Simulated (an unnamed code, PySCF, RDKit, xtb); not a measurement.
**Solving SiCTeF2, step by step**

Given the formula SiCTeF2 and nothing else, which arrangement of the atoms is the most stable in the gas at 298.15 K, and what are its properties?

The funnel: GFN2-xTB relaxations, single points with a density functional, relaxations at r2SCAN-D4/def2-SVP, harmonic vibrations, and a last energy at a higher level. All values are calculated.

6 further runs of the same task are left out: 6 set aside as unsound or not needed.

## (1) Possible bonding patterns

All bonding patterns within simple valence rules are listed by program: one Lewis structure each, at most two rings and one unusual centre or charged pair. O–O, O–halogen and N–halogen bonds and N–N–N chains are not drawn. That gives 18 candidates.

c099 F[Si]#C[Te]F; c140 F[Te]C(F)=[Si] (triplet); c192 F[Te](F)=C=[Si]; c219 FC(F)=[Si]=[Te]; c260 FC(F)=[Te]=[Si]; c280 FC1=[Si]=[Te]1F; c392 F[Si]C(F)=[Te] (triplet); c447 F[Si]C(F)=[Te]; c451 FC(F)=[Te]=[Si] (triplet); c486 [C+]#[Si-](F)[Te]F; c504 FC#[Si][Te]F; c519 FC1=[Si](F)[Te]1; c681 F[Si](F)=C=[Te]; c690 F/[C+]=[Si-](/F)=[Te]; c720 FC#[Te]#[Si]F; c742 F/[C+]=[Si-](\F)=[Te]; c806 F[Te]C(F)=[Si]; c976 F[Te](F)=C=[Si] (triplet).

Candidates are built by distance geometry, with a force field where one applies, in up to four conformers (letters a to d). 6 starts with atoms placed at random are added, to find patterns that the rules miss.

## (2) Search with GFN2-xTB

All 30 starts are relaxed the same way. One of them, c681a (enumerated, embedded by distance geometry and UFF), in full:

The input, start.xyz:

```xyz
5
c681a
C     -1.721555     1.171702    -0.466214
F      0.569650     0.335024    -1.967508
F      0.502633    -0.052169     0.970879
Si    -0.214617     0.502214    -0.494453
Te    -3.457214     1.949130    -0.435529
```

Run with:

```sh
xtb start.xyz --gfn 2 --opt
```

What it wrote, shortened:

```text
* xtb version 6.7.1
[...]
          :  # basis functions                  32          :
[...]
          :  # electrons                        28          :
[...]
          :  Hamiltonian                  GFN2-xTB          :
[...]
          :  net charge                          0          :
          :  unpaired electrons                  0          :
[...]
   *** convergence criteria satisfied after 18 iterations ***
[...]
   *** GEOMETRY OPTIMIZATION CONVERGED AFTER 17 ITERATIONS ***
[...]
   *** convergence criteria satisfied after 3 iterations ***
[...]
         ::                     SUMMARY                     ::
         :::::::::::::::::::::::::::::::::::::::::::::::::::::
         :: total energy             -16.402718489038 Eh    ::
         :: gradient norm              0.000275823230 Eh/a0 ::
         :: HOMO-LUMO gap              0.731249291035 eV    ::
         ::.................................................::
         :: SCC energy               -16.478074640004 Eh    ::
         :: -> isotropic ES            0.030886774197 Eh    ::
         :: -> anisotropic ES          0.001111273004 Eh    ::
         :: -> anisotropic XC         -0.008953952612 Eh    ::
         :: -> dispersion             -0.003878420843 Eh    ::
         :: repulsion energy           0.075356150966 Eh    ::
         :: add. restraining           0.000000000000 Eh    ::
         :: total charge              -0.000000000000 e     ::
         :::::::::::::::::::::::::::::::::::::::::::::::::::::
[...]
        14        2.0000           -0.3442752              -9.3682 (HOMO)
        15        0.0000           -0.3174022              -8.6370 (LUMO)
[...]
     #   Z          covCN         q      C6AA      α(0)
     1   6          1.799    -0.166    35.977     9.693
     2   9          0.705    -0.227    11.527     4.009
     3   9          0.705    -0.226    11.518     4.007
     4  14          2.335     0.555   174.602    28.620
     5  52          0.952     0.064   423.324    38.344
[...]
     #   Z sym  total        # sym  WBO       # sym  WBO       # sym  WBO
 ---------------------------------------------------------------------------
     1   6      3.698 --     5      1.970     4      1.608
     2   9      1.254 --     4      1.129
     3   9      1.255 --     4      1.130
     4  14      4.121 --     1      1.608     3      1.130     2      1.129
                             5      0.255
     5  52      2.259 --     1      1.970     4      0.255
 ---------------------------------------------------------------------------
[...]
molecular dipole:
                 x           y           z       tot (Debye)
 q only:       -0.594       0.611       0.060
   full:       -0.252       0.726       0.090       1.968
molecular quadrupole (traceless):
[...]
          | TOTAL ENERGY              -16.402718489038 Eh   |
          | GRADIENT NORM               0.000275823230 Eh/α |
          | HOMO-LUMO GAP               0.731249291035 eV   |
           -------------------------------------------------
[...]
```

## (3) What the search left

30 of the 30 relaxations converged; 11 ended on a minimum already found. 19 distinct structures remain:

| label | start | SMILES after | spin | energy (kcal/mol) | note |
| --- | --- | --- | --- | --- | --- |
| c681a | drawn | F[Si](F)=C=[Te] | singlet | 0.0 |  |
| c106 | random and drawn | [F][C]1[Te][Si]1[F] ‡ | singlet | 15.4 |  |
| c782 | random | [C][Te][Si]([F])[F] ‡ | singlet | 17.3 |  |
| c447b | drawn | F[Si]C(F)=[Te] | singlet | 18.2 |  |
| c070 | random and drawn | F[Si]#C[Te]F | singlet | 22.3 |  |
| c486a | drawn | [F][Si]1[C][Te]1[F] ‡ | singlet | 24.1 | bonds changed |
| c477 | random and drawn | [F][C]1[Si][Te]1[F] ‡ | singlet | 25.4 |  |
| c720a | drawn | [F][C][Te][Si][F] ‡ | singlet | 29.5 |  |
| c949 | random and drawn | FC1=[Si](F)[Te]1 | singlet | 29.8 |  |
| c219a | drawn | FC(F)=[Si]=[Te] | singlet | 31.3 |  |
| c690a | drawn | [F][C][Si]([F])[Te] ‡ | singlet | 36.1 |  |
| c192a | drawn | F[Te](F)=C=[Si] | singlet | 36.9 |  |
| c392c | drawn | F[Si]C(F)=[Te] | triplet | 40.0 |  |
| c392b | drawn | F[Si]C(F)=[Te] | triplet | 45.2 |  |
| c260a | drawn | [F][C]([F])[Te][Si] ‡ | singlet | 48.2 |  |
| c504a | drawn | FC#[Si][Te]F | singlet | 49.0 |  |
| c140b | drawn | [F][C]1[Si][Te]1[F] ‡ | triplet | 63.9 | bonds changed |
| c451a | drawn | [F][C]([F])[Te][Si] ‡ | triplet | 69.0 |  |
| c976b | drawn | [F][Te]1([F])[C][Si]1 ‡ | triplet | 71.8 | bonds changed |

‡ marks the bonded skeleton alone, with all bonds drawn single: no Lewis structure was assigned that passes a check against the bond lengths.

GFN2-xTB has no spin polarisation, so it can't rank spin states and is rough for open shells.

## (4) Second filter: single points

A choice of the minima (the low ones first, few conformers of a pattern, up to a cap) and the lowest that fell apart get a single point at r2SCAN-D4/def2-SVP on the tight-binding geometry, and one at HF/STO-3G for comparison. The lowest singlets are also tried as triplets at the same geometry (label ending in t). The first, c681a:

The input, input.yaml:

```yaml
basis:
  gaussian: {orbitals: def2-SVP}
crystal:
  periodic: [false, false, false]
  atoms:
    - {symbol: C, position_ang: [-1.985579, 0.827773, -0.514869]}
    - {symbol: F, position_ang: [0.699013, 0.269573, -1.697075]}
    - {symbol: F, position_ang: [0.618287, -0.032482, 0.686001]}
    - {symbol: Si, position_ang: [-0.229001, 0.677492, -0.464555]}
    - {symbol: Te, position_ang: [-3.423822, 2.163545, -0.402328]}
hamiltonian: {xc: r2scan, dispersion: d4}
scf: {lower_state_search: "off"}
output: {orbitals: {seedname: orbitals}}
```

Run with:

```sh
dft run input.yaml --threads 1 --pin off --max-ram 2610MiB --events-out events.jsonl --progress --plain --runs-dir runs
```

What it wrote, shortened:

```text
Warning: RAYON_NUM_THREADS=1 ignored (pool sized by the plan → 1); use --threads N
Functional definition: r2SCAN
  name "r2SCAN"
[...]
970 factors; their error is unknown
[...]
mean field -21632.58679240 eV, -794.9829015266 hartree, gradient 1.3e-6 eV, S^2 0.000000; 0 other end points of the search recorded, 0 dependent functions left out
reference -21632.58680058 eV, -794.9829018273 hartree; 31, 31 occupied and 55, 55 virtual orbitals, 970 factors
Total energy: -21632.62093682 eV, -794.9841563111 hartree
Checks for a lower state left out: stability, starts, cluster_reference, orbital_swaps, neighbouring_geometries, increment
```

It took 3.3 s on 1 thread of Arm Neoverse V2, shared host.

Relative energies in kcal/mol, each column from its lowest structure that stays in one piece:

| label | SMILES | spin | GFN2-xTB | HF/STO-3G | r2SCAN-D4/def2-SVP |
| --- | --- | --- | --- | --- | --- |
| c681at | F[Si](F)=C=[Te] | triplet | – | – | 0.0 |
| c681a | F[Si](F)=C=[Te] | singlet | 0.0 | 49.3 | 2.2 |
| c106 | [F][C]1[Te][Si]1[F] ‡ | singlet | 15.4 | 0.0 | 10.9 |
| c447b | F[Si]C(F)=[Te] | singlet | 18.2 | 8.6 | 17.1 |
| c392c | F[Si]C(F)=[Te] | triplet | 40.0 | 4.8 | 30.4 |
| c392b | F[Si]C(F)=[Te] | triplet | 45.2 | 7.2 | 36.4 |
| c782 | [C][Te][Si]([F])[F] ‡ | singlet | 17.3 | 72.9 | 39.1 |
| c070 | F[Si]#C[Te]F | singlet | 22.3 | 90.6 | 41.2 |
| c949 | FC1=[Si](F)[Te]1 | singlet | 29.8 | 61.1 | 44.8 |
| c477 | [F][C]1[Si][Te]1[F] ‡ | singlet | 25.4 | 62.4 | 47.1 |
| c106t | [F][C]1[Te][Si]1[F] ‡ | triplet | – | – | 47.8 |
| c720a | [F][C][Te][Si][F] ‡ | singlet | 29.5 | 25.0 | 48.3 |
| c486a | [F][Si]1[C][Te]1[F] ‡ | singlet | 24.1 | 140.9 | 75.8 |

‡ marks the bonded skeleton alone, with all bonds drawn single: no Lewis structure was assigned that passes a check against the bond lengths.

## (5) Relaxing the best candidates

4 candidates are relaxed at r2SCAN-D4/def2-SVP (chosen among the lowest in one piece, with other spins of them). The first, c681at:

The input, input.yaml:

```yaml
crystal:
  periodic: [false, false, false]
  atoms:
    - {symbol: C, position_ang: [-1.985579, 0.827773, -0.514869]}
    - {symbol: F, position_ang: [0.699013, 0.269573, -1.697075]}
    - {symbol: F, position_ang: [0.618287, -0.032482, 0.686001]}
    - {symbol: Si, position_ang: [-0.229001, 0.677492, -0.464555]}
    - {symbol: Te, position_ang: [-3.423822, 2.163545, -0.402328]}
basis:
  gaussian:
    orbitals: def2-SVP
magnetization:
  spin_polarized: true
  initial_magnetization: 2
hamiltonian:
  xc: {name: r2SCAN}
  dispersion: d4
relax:
  f_tol: 0.003
```

Run with:

```sh
dft run input.yaml --threads 1 --pin off --max-ram 2610MiB --events-out events.jsonl --progress --plain --runs-dir runs
```

What it wrote, shortened:

```text
Warning: RAYON_NUM_THREADS=1 ignored (pool sized by the plan → 1); use --threads N
[...]
[... 2 set-up lines as earlier in the session ...]
[...]
970 factors; their error is unknown
[...]
mean field -21632.68143872 eV, -794.9863797150 hartree, gradient 7.6e-5 eV, S^2 2.022522; 1 other end points of the search recorded, 0 dependent functions left out
[...]
reference -21632.68144853 eV, -794.9863800753 hartree; 32, 30 occupied and 54, 56 virtual orbitals, 970 factors
relax step   1: F+E_penalty+E_count = -21632.71557497 eV  Δ(F+E_penalty+E_count) = +0.000e0 eV  max|allowed force component| = 1.461e0 eV/Å  Δτ_max = 0.0000 Å  (60 SCF iters, accepted)
[...]
relax step   5: F+E_penalty+E_count = -21632.89539552 eV  Δ(F+E_penalty+E_count) = -1.889e-2 eV  max|allowed force component| = 2.527e-1 eV/Å  Δτ_max = 0.1000 Å  (38 SCF iters, accepted)
[...]
relax step  17: F+E_penalty+E_count = -21632.92464280 eV  Δ(F+E_penalty+E_count) = -6.972e-6 eV  max|allowed force component| = 7.029e-4 eV/Å  Δτ_max = 0.0023 Å  (33 SCF iters, accepted)
970 factors; their error is unknown
[...]
mean field -21632.89024013 eV, -794.9940530251 hartree, gradient 1.8e-5 eV, S^2 2.007592; 1 other end points of the search recorded, 0 dependent functions left out
[...]
reference -21632.89024951 eV, -794.9940533699 hartree; 32, 30 occupied and 54, 56 virtual orbitals, 970 factors
Total energy: -21632.92465218 eV, -794.9953176446 hartree
Atom 0 at    -1.783708     1.244388    -0.830184 Å, force     0.000028     0.000047    -0.000308 eV/Å
Atom 1 at     0.777219     0.190219    -1.693301 Å, force     0.000199    -0.000119    -0.000230 eV/Å
Atom 2 at     0.441146     0.023554     0.800368 Å, force    -0.000380     0.000187    -0.000381 eV/Å
Atom 3 at    -0.286321     0.526383    -0.542629 Å, force     0.000159    -0.000053     0.000703 eV/Å
Atom 4 at    -3.469438     1.921357    -0.127080 Å, force    -0.000006    -0.000062     0.000217 eV/Å
Dipole moment:    -0.046366    -0.000004     0.164400 e Å
```

Wall time 3.6 min (1 thread of Arm Neoverse V2, shared host).

Energy change by step (eV): 0.0000, -0.0996, -0.0764, -0.1609, -0.1798, -0.1853, -0.1860, -0.1861, -0.1866, -0.1887, -0.1962, -0.1937, -0.2038, -0.2077, -0.2089, -0.2091, -0.2091.

After the run. Bond lengths: C1–Si4 1.685 Å, F2–Si4 1.603 Å, F3–Si4 1.608 Å, C1–Te5 1.948 Å. Angles: C1–Si4–F2 123.8°, C1–Si4–F3 132.7°, F2–Si4–F3 103.5°, Si4–C1–Te5 148.8°.

## (6) After refinement

| label | spin | r2SCAN-D4/def2-SVP (kcal/mol) | r2SCAN-D4/def2-SVP, relaxed (kcal/mol) | time | note |
| --- | --- | --- | --- | --- | --- |
| c681at | triplet | 0.0 | 0.0 | 3.6 min |  |
| c681a | singlet | 2.2 | 1.0 | 34 s |  |
| c106 | singlet | 10.9 | 14.4 | 34 s |  |
| c447b | singlet | 17.1 | 14.4 | 82 s | same minimum as c106 |

c681at: Bond lengths: C1–Si4 1.685 Å, F2–Si4 1.603 Å, F3–Si4 1.608 Å, C1–Te5 1.948 Å. Angles: C1–Si4–F2 123.8°, C1–Si4–F3 132.7°, F2–Si4–F3 103.5°, Si4–C1–Te5 148.8°.

c681a: Bond lengths: C1–Si4 1.820 Å, F2–Si4 1.624 Å, F3–Si4 1.624 Å, C1–Te5 1.909 Å. Angles: C1–Si4–F2 111.5°, C1–Si4–F3 111.5°, F2–Si4–F3 105.0°, Si4–C1–Te5 147.2°.

c106: Bond lengths: C1–F2 1.304 Å, C1–Si4 1.930 Å, F3–Si4 1.650 Å, C1–Te5 2.013 Å. Angles: F2–C1–Si4 140.5°, F2–C1–Te5 126.6°, Si4–C1–Te5 92.8°, C1–Si4–F3 98.6°.

c447b: Bond lengths: C1–F3 1.304 Å, C1–Si4 1.930 Å, F2–Si4 1.650 Å, C1–Te5 2.013 Å. Angles: F3–C1–Si4 140.6°, F3–C1–Te5 126.6°, Si4–C1–Te5 92.8°, C1–Si4–F2 98.6°.

## (7) Are they minima? Harmonic frequencies

The lowest few in one piece go on as finalists. Harmonic vibrations at r2SCAN-D4/def2-SVP test each finalist and give the zero-point energy and the thermal terms. The first, c681at:

The input, input.yaml:

```yaml
crystal:
  periodic: [false, false, false]
  atoms:
    - symbol: C
      position_ang: [-1.783708, 1.244388, -0.830184]
    - symbol: F
      position_ang: [0.777219, 0.190219, -1.693301]
    - symbol: F
      position_ang: [0.441146, 0.023554, 0.800368]
    - symbol: Si
      position_ang: [-0.286321, 0.526383, -0.542629]
    - symbol: Te
      position_ang: [-3.469438, 1.921357, -0.127080]
basis:
  gaussian: {orbitals: def2-SVP}
magnetization: {spin_polarized: true, initial_magnetization: 2}
hamiltonian: {xc: r2scan, dispersion: d4}
scf: {lower_state_search: off}
phonons: {}
```

Run with:

```sh
dft run input.yaml --threads 1 --pin off --max-ram 2610MiB --events-out events.jsonl --progress --plain --runs-dir runs
```

What it wrote, shortened:

```text
Warning: RAYON_NUM_THREADS=1 ignored (pool sized by the plan → 1); use --threads N
[... 2 set-up lines as earlier in the session ...]
[...]
970 factors; their error is unknown
[...]
mean field -21632.89022241 eV, -794.9940523740 hartree, gradient 4.2e-6 eV, S^2 2.007592; 0 other end points of the search recorded, 0 dependent functions left out
[...]
reference -21632.89023182 eV, -794.9940527197 hartree; 32, 30 occupied and 54, 56 virtual orbitals, 970 factors
[...]
970 factors; their error is unknown
mean field -21632.89007630 eV, -794.9940470043 hartree, gradient 2.3e-6 eV, S^2 2.007562; 0 other end points of the search recorded, 0 dependent functions left out
[...]
reference -21632.89008570 eV, -794.9940473500 hartree; 32, 30 occupied and 54, 56 virtual orbitals, 970 factors
[...]
970 factors; their error is unknown
[...]
mean field -21632.89021159 eV, -794.9940519761 hartree, gradient 1.2e-6 eV, S^2 2.007593; 0 other end points of the search recorded, 0 dependent functions left out
[...]
reference -21632.89022099 eV, -794.9940523219 hartree; 32, 30 occupied and 54, 56 virtual orbitals, 970 factors
Total energy: -21632.92463449 eV, -794.9953169944 hartree
Atom 0 at    -1.783708     1.244388    -0.830184 Å, force     0.000714    -0.000293     0.000396 eV/Å
Atom 1 at     0.777219     0.190219    -1.693301 Å, force     0.000095    -0.000224    -0.000020 eV/Å
Atom 2 at     0.441146     0.023554     0.800368 Å, force    -0.000394     0.000131    -0.000410 eV/Å
Atom 3 at    -0.286321     0.526383    -0.542629 Å, force     0.000260     0.000211    -0.000034 eV/Å
Atom 4 at    -3.469438     1.921357    -0.127080 Å, force    -0.000675     0.000175     0.000067 eV/Å
Dipole moment:    -0.046356    -0.000015     0.164403 e Å
Vibrations: 59.68 111.46 157.03 235.92 315.32 453.37 870.33 965.70 1253.76 cm⁻¹, zero-point energy 0.274165 eV
Checks for a lower state left out: stability, starts, cluster_reference, orbital_swaps, neighbouring_geometries, increment
```

Run time: 2.9 min. Hardware: 1 thread of Arm Neoverse V2, shared host.

## (8) Zero-point energy and free-energy terms

At 298.15 K and 1 atm, ideal gas, rigid rotor and harmonic oscillator:

| label | SMILES | spin | point group | lowest mode (cm⁻¹) | zero-point (kcal/mol) | G − E (kcal/mol) |
| --- | --- | --- | --- | --- | --- | --- |
| c681at | F[Si](F)=C=[Te] | triplet | Cs | 60 | 6.3 | -15.2 |
| c681a | F[Si](F)=C=[Te] | singlet | Cs | 76 | 6.1 | -14.4 |
| c106 | [F][C]1[Te][Si]1[F] ‡ | singlet | C1 | 92 | 6.4 | -14.3 |

Chiral structures get −RT ln 2 for their mirror image.

‡ marks the bonded skeleton alone, with all bonds drawn single: no Lewis structure was assigned that passes a check against the bond lengths.

## (9) Energies at the top level

Each finalist gets a single point at CCSD(T)/def2-SVP.

c681at, CCSD(T)/def2-SVP:

The input, input.yaml:

```yaml
crystal:
  periodic: [false, false, false]
  atoms:
    - {symbol: C, position_ang: [-1.783708, 1.244388, -0.830184]}
    - {symbol: F, position_ang: [0.777219, 0.190219, -1.693301]}
    - {symbol: F, position_ang: [0.441146, 0.023554, 0.800368]}
    - {symbol: Si, position_ang: [-0.286321, 0.526383, -0.542629]}
    - {symbol: Te, position_ang: [-3.469438, 1.921357, -0.127080]}
basis:
  gaussian: {orbitals: def2-SVP}
magnetization: {spin_polarized: true, initial_magnetization: 2}
correlation: {method: ccsd_t, frozen_orbitals: {Si: 5, Te: 4, C: 1, F: 1}}
scf: {omitted_lower_state_checks: [cluster_reference]}
```

Run with:

```sh
dft run input.yaml --threads 1 --pin off --max-ram 2610MiB --events-out events.jsonl --progress --plain --runs-dir runs
```

What it wrote, shortened:

```text
Warning: RAYON_NUM_THREADS=1 ignored (pool sized by the plan → 1); use --threads N
Functional definition: HF
  name "HF"
[...]
898 factors; integrals over basis functions are off by at most 6.1e-4 eV
[...]
mean field -21561.82148805 eV, -792.3823245583 hartree, gradient 3.7e-6 eV, S^2 2.030183; 4 other end points of the search recorded, 0 dependent functions left out
12 core orbitals not correlated: weight in the atoms' cores, before any rotation towards them, 1.000 or more for the frozen orbitals, at most 0.000 for the correlated occupied ones
reference -21561.82148805 eV, -792.3823245583 hartree; 20, 18 occupied and 54, 56 virtual orbitals, 898 factors
second order -18.21336092 eV of doubles, -0.00000000 eV of singles
cycle   1  -18.13906026 eV  change    7.4e-2 eV  update   1.4e-1
[...]
cycle  13  -18.87663831 eV  change   -2.5e-6 eV  update   1.8e-5
perturbative correction -0.56524022 eV, -0.0207721951 hartree
Total energy: -21581.26336659 eV, -793.0968004164 hartree
Checks for a lower state left out: cluster_reference
```

It took 55 s on 1 thread of Arm Neoverse V2, shared host; peak memory 0.64 GiB.

## (10) c681at at MP2/def2-TZVPP

Changes to input.yaml since step 9:

```diff
@@ -9,5 +9,9 @@
 basis:
-  gaussian: {orbitals: def2-SVP}
-magnetization: {spin_polarized: true, initial_magnetization: 2}
-correlation: {method: ccsd_t, frozen_orbitals: {Si: 5, Te: 4, C: 1, F: 1}}
-scf: {omitted_lower_state_checks: [cluster_reference]}
+  gaussian:
+    orbitals: def2-TZVPP
+magnetization:
+  spin_polarized: true
+  initial_magnetization: 2
+correlation:
+  method: mp2
+  frozen_orbitals: {Si: 5, Te: 4, C: 1, F: 1}
```

Run with:

```sh
dft run input.yaml --threads 1 --pin off --max-ram 2610MiB --events-out events.jsonl --progress --plain --runs-dir runs
```

What it wrote, shortened:

```text
Warning: RAYON_NUM_THREADS=1 ignored (pool sized by the plan → 1); use --threads N
[... 2 set-up lines as earlier in the session ...]
[...]
1342 factors; integrals over basis functions are off by at most 8.9e-4 eV
[...]
mean field -21573.57592346 eV, -792.8142920924 hartree, gradient 2.0e-6 eV, S^2 2.045419; 6 other end points of the search recorded, 0 dependent functions left out
12 core orbitals not correlated: weight in the atoms' cores, before any rotation towards them, 1.000 or more for the frozen orbitals, at most 0.000 for the correlated occupied ones
reference -21573.57592346 eV, -792.8142920924 hartree; 20, 18 occupied and 153, 155 virtual orbitals, 1342 factors
second order -32.20425614 eV of doubles, -0.00000000 eV of singles
Total energy: -21605.78017960 eV, -793.9977766766 hartree
```

Wall time 46 s (1 thread of Arm Neoverse V2, shared host).

(Continued in part 2 of 2.)
